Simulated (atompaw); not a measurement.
# A PAW (atompaw) potential for iodine, from input to tests

Task: generate the file, and judge it by its logarithmic derivatives, its ghosts and its cutoff.

Method: atompaw 4.2.0.5, PBE, scalar-relativistic.

**1. Starting point**

The settings as typed:

| Item | Value |
| --- | --- |
| element | iodine (I, Z = 53) |
| type | PAW |
| frozen core | [Ar] 3d10 |
| valence charge | 25 |
| reference configuration | 4s2 4p6 4d10 5s2 5p5 |
| partial waves | 4s (bound): rc 1.00 bohr; 5s (bound): rc 1.20 bohr; 4p (bound): rc 1.40 bohr; 5p (bound): rc 1.45 bohr; 4d (bound): rc 1.45 bohr; 4d channel at -3.25 Ry: rc 1.45 bohr |
| local potential | bessel scheme, radius 1.05 bohr |
| core correction | smooth core density matched at 0.90 bohr |
| augmentation charge | besselshape compensation charge, radius 1.25 bohr; PAW radius 1.45 bohr; waves and projectors: custom rrkj gramschmidtortho |

An earlier all-electron run gives the scale for the radii.

All-electron outer shells of the reference configuration (PBE, scalar-relativistic, ld1.x):

```json
{"shell": "3p", "level (eV)": "-859.35", "outermost node (bohr)": "0.13", "outermost maximum (bohr)": "0.28"}
{"shell": "3d", "level (eV)": "-605.97", "outermost node (bohr)": "–", "outermost maximum (bohr)": "0.23"}
{"shell": "4s", "level (eV)": "-180.60", "outermost node (bohr)": "0.37", "outermost maximum (bohr)": "0.68"}
{"shell": "4p", "level (eV)": "-127.57", "outermost node (bohr)": "0.37", "outermost maximum (bohr)": "0.72"}
{"shell": "4d", "level (eV)": "-50.28", "outermost node (bohr)": "0.35", "outermost maximum (bohr)": "0.78"}
{"shell": "5s", "level (eV)": "-17.41", "outermost node (bohr)": "0.88", "outermost maximum (bohr)": "1.70"}
{"shell": "5p", "level (eV)": "-7.09", "outermost node (bohr)": "0.96", "outermost maximum (bohr)": "2.02"}
```

**2. The generation run**

The input, I.input:

```
I 53
GGA-PBE scalarrelativistic loggrid 1500 logderivrange -15 5 501
5 5 4 0 0 0
5 1 5
0 0 0
c
c
c
v
v
c
c
v
v
c
v
2
1.45 1.25 1.05 0.90
n
n
y
-3.25
n
custom rrkj gramschmidtortho besselshape
bessel
1.00
1.20
1.40
1.45
1.45
1.45
PWSCFOUT
UPFDX 0.0125d0 UPFXMIN -7.d0 UPFZMESH 53.d0
END
```

Command:

```sh
$ atompaw < I.input > I.log
```

Output in the file I (summary file):

```text
 Completed calculations for I (AE)

 Exchange-correlation type: GGA, Perdew-Burke-Ernzerhof

 Radial integration grid is logarithmic 
 r0 =   1.6479931E-04 h =   8.7343635E-03   n =      1500 rmax =   8.0000000E+01

 Scalar relativistic calculation

 AEatom converged in  30 iterations
   nz     =  53.00
   delta  =       6.197739868022E-16

 All Electron Orbital energies:         
  n  l      occupancy      energy
  1  0      2.0000000E+00 -2.4243583E+03
  2  0      2.0000000E+00 -3.7456922E+02
  3  0      2.0000000E+00 -7.5599779E+01
  4  0      2.0000000E+00 -1.3273472E+01
  5  0      2.0000000E+00 -1.2794262E+00
  2  1      6.0000000E+00 -3.3617964E+02
  3  1      6.0000000E+00 -6.3161017E+01
  4  1      6.0000000E+00 -9.3761699E+00
  5  1      5.0000000E+00 -5.2080791E-01
  3  2      1.0000000E+01 -4.4537716E+01
  4  2      1.0000000E+01 -3.6954194E+00

 Total energy
   Total                    :   -14232.79386197086205

 ---
 Completed calculations for I (SC)

 Exchange-correlation type: GGA, Perdew-Burke-Ernzerhof

 Radial integration grid is logarithmic 
 r0 =   1.6479931E-04 h =   8.7343635E-03   n =      1500 rmax =   8.0000000E+01

 Scalar relativistic calculation

 SCatom converged in   2 iterations
   nz     =  53.00
   delta  =       8.063136487926E-17

 Valence Electron Orbital energies:         
  n  l      occupancy      energy
   4  0      2.0000000E+00 -1.3273472E+01
   5  0      2.0000000E+00 -1.2794262E+00
   4  1      6.0000000E+00 -9.3761699E+00
   5  1      5.0000000E+00 -5.2080791E-01
   4  2      1.0000000E+01 -3.6954194E+00

 Total energy
   Total                    :   -14232.79386196615997
   Valence                  :     -902.96300002758585

 PAW parameters: 
       lmax =            2
         rc =    1.4518554596766402     
        irc =         1041
   rc_shape =    1.2514964770542960     
    rc_vloc =    1.0508796894548496     
    rc_core =   0.90584989172548402     
   Vloc: truncated form - Vps(r)=A.sin(qr)/r for r<rc
   Projector type: RRKJ pseudization + Gram-Schmidt ortho.
   Bessel compensation charge shape zeroed at   1.2515E+00

 Number of basis functions     6
 No.   n  nodes  l      Energy         Cp coeff         Occ
  1    4    3    0   -0.1327347E+02  0.1000000E+01  0.2000000E+01
  2    5    4    0   -0.1279426E+01  0.1645454E+00  0.2000000E+01
  3    4    2    1   -0.9376170E+01  0.1000000E+01  0.6000000E+01
  4    5    3    1   -0.5208079E+00  0.4391026E+00  0.5000000E+01
  5    4    1    2   -0.3695419E+01  0.1000000E+01  0.1000000E+02
  6  999    2    2   -0.3250000E+01  0.2667228E-02  0.0000000E+00

 Eigenvalues of overlap operator (in the basis of projectors):
    1        9.20013919E-02
    2        6.46207158E-01
    3        1.36101484E+00
    4        2.38453395E+00
    5        3.40462270E+00
    6        5.43301786E+01

 Orbital leakage outside PAW augmentation regions
   orb  is_core?  %out_of_sphere
   1 0    T           0.00
   2 0    T           0.00
   3 0    T           0.00
   4 0    F           0.97
   5 0    F          79.06
   2 1    T          -0.00
   3 1    T           0.00
   4 1    F           2.21
   5 1    F          90.28
   3 2    T           0.00
   4 2    F           8.52

 Summary of PAW energies
   Total valence energy     :   -902.96303981377787
   Smooth energy            :    303.45892435281968
   One center               :  -1206.42196416659749
   Smooth kinetic           :    137.34367388926989
   Vloc energy              :     57.86114921885729
   Smooth exch-corr         :    -35.71388218256287
   One-center xc            :   -326.30373425721535
```

Wall time 3.5 s (1 thread, shared host).

Partial waves on a coarse radial grid (AE all-electron, PS pseudo):

```tsv
r (bohr)	5p AE	5p PS
0.056	-0.1453	-0.0016
0.112	-0.0259	-0.0061
0.167	0.1464	-0.0131
0.223	0.2151	-0.0222
0.279	0.1708	-0.0325
0.335	0.0611	-0.0429
0.390	-0.0649	-0.0523
0.446	-0.1805	-0.0599
0.502	-0.2668	-0.0644
0.558	-0.3180	-0.0647
0.613	-0.3350	-0.0601
0.669	-0.3226	-0.0497
0.725	-0.2863	-0.0330
0.781	-0.2323	-0.0098
0.837	-0.1660	0.0199
0.892	-0.0937	0.0550
0.948	-0.0165	0.0964
1.004	0.0612	0.1425
1.060	0.1374	0.1923
1.115	0.2090	0.2439
1.171	0.2775	0.2975
1.227	0.3411	0.3511
1.283	0.3992	0.4033
1.338	0.4508	0.4520
1.394	0.4978	0.4980
1.450	0.5393	0.5393
```

**3. Logarithmic derivatives**

Taken from the files of the generation run. The phase is arctan(r·u′/u) with u = r·R, unwrapped, with energies in Ry. A pole is an energy at which the radial function vanishes at the test radius. The pseudo phase is shifted by a multiple of π to meet the all-electron one at the reference energy. Levels narrower than the energy grid can be missing from the poles. The last column is the largest difference on the grid between −1 and +1 Ry.

```tsv
channel	radius (bohr)	reference (Ry)	poles AE	poles PS	window around the reference with phases within 0.05 rad (Ry)	largest difference near zero (rad)
s	1.45	-1.28	-12.88	-12.88	the whole range	0.005
p	1.45	-0.52	-8.72	-8.71	below 2.4	0.004
d	1.45	-3.70	-2.36	-2.36	the whole range	0.000
```

Phases (rad) along the scan:

```tsv
E (Ry)	s AE	s PS	p AE	p PS
-15.00	1.265	1.264	1.345	1.353
-14.04	1.010	1.010	1.327	1.335
-13.08	-1.496	-1.496	1.301	1.310
-12.12	-1.684	-1.685	1.258	1.267
-11.16	-1.736	-1.737	1.161	1.173
-10.20	-1.768	-1.768	0.642	0.667
-9.24	-1.793	-1.794	-1.400	-1.399
-8.28	-1.818	-1.819	-1.637	-1.635
-7.32	-1.845	-1.846	-1.713	-1.709
-6.36	-1.877	-1.877	-1.757	-1.754
-5.40	-1.916	-1.916	-1.793	-1.790
-4.44	-1.967	-1.967	-1.829	-1.825
-3.48	-2.037	-2.037	-1.867	-1.865
-2.52	-2.142	-2.142	-1.913	-1.912
-1.56	-2.310	-2.311	-1.973	-1.972
-0.60	-2.607	-2.607	-2.057	-2.057
0.36	-3.108	-3.111	-2.184	-2.182
1.32	-3.680	-3.687	-2.396	-2.386
2.28	-4.065	-4.073	-2.773	-2.731
3.24	-4.281	-4.291	-3.343	-3.244
4.20	-4.410	-4.420	-3.855	-3.737
```

**4. Plane-wave convergence, by spherical Bessel functions**

A separate test, outside the generator: the pseudo-atom's Hamiltonian at the reference potential is diagonalised in spherical Bessel functions j_l(qr) that vanish at 20 bohr, with q² up to the cutoff.

All-electron valence levels (Ry): 4s -13.2735, 5s -1.2794, 4p -9.3762, 5p -0.5208, 4d -3.6954. The lowest levels of each channel (Ry) by cutoff; the last column sums, over occupied levels, occupation times the distance from the level at 400 Ry. A positive value at high cutoff is not a bound level.

```tsv
cutoff (Ry)	s #1	s #2	p #1	p #2	d #1	f #1	Σ f·Δε (mRy)
8	-10.6972	-0.6809	-2.1639	-0.0513	-0.3184	0.1150	85741.3
18	-12.7841	-1.0699	-8.0227	-0.4750	-2.2791	0.1150	23911.4
40	-13.2502	-1.2471	-9.3710	-0.5204	-3.6667	0.1150	432.2
60	-13.2723	-1.2767	-9.3750	-0.5208	-3.6940	0.1150	30.2
80	-13.2728	-1.2792	-9.3760	-0.5208	-3.6951	0.1150	7.2
110	-13.2731	-1.2794	-9.3761	-0.5208	-3.6954	0.1150	2.6
140	-13.2732	-1.2795	-9.3762	-0.5208	-3.6955	0.1150	0.8
180	-13.2733	-1.2795	-9.3762	-0.5209	-3.6955	0.1150	0.4
400	-13.2733	-1.2795	-9.3762	-0.5209	-3.6955	0.1150	0.0
```

The sum stays within 10 mRy from 80 Ry and within 1 mRy from 140 Ry. The sum leaves out empty levels, which can need more. Ghost test: no level below the all-electron spectrum of its channel (s, p, d, f tested).

**5. What came out**

| quantity | value |
| --- | --- |
| cutoffs for 10 and 1 mRy, occupied levels | 80 Ry and 140 Ry |
| bound ghosts | none found |
| largest phase difference near zero energy, channels read | 0.005 rad |
| lowest eigenvalue of the overlap (Bessel basis) | 0.123 (s) |
| share of valence orbitals outside the PAW sphere | 4s 1 %, 5s 79 %, 4p 2 %, 5p 90 %, 4d 9 % |
| UPF file | written |

In words: The potential is hard: the looser tolerance needs 80 Ry. The Bessel-basis test finds no level below the valence levels. Near zero energy the phases of the channels with partial waves agree within 0.005 rad. These are tests on the free atom; a crystal test is still owed.
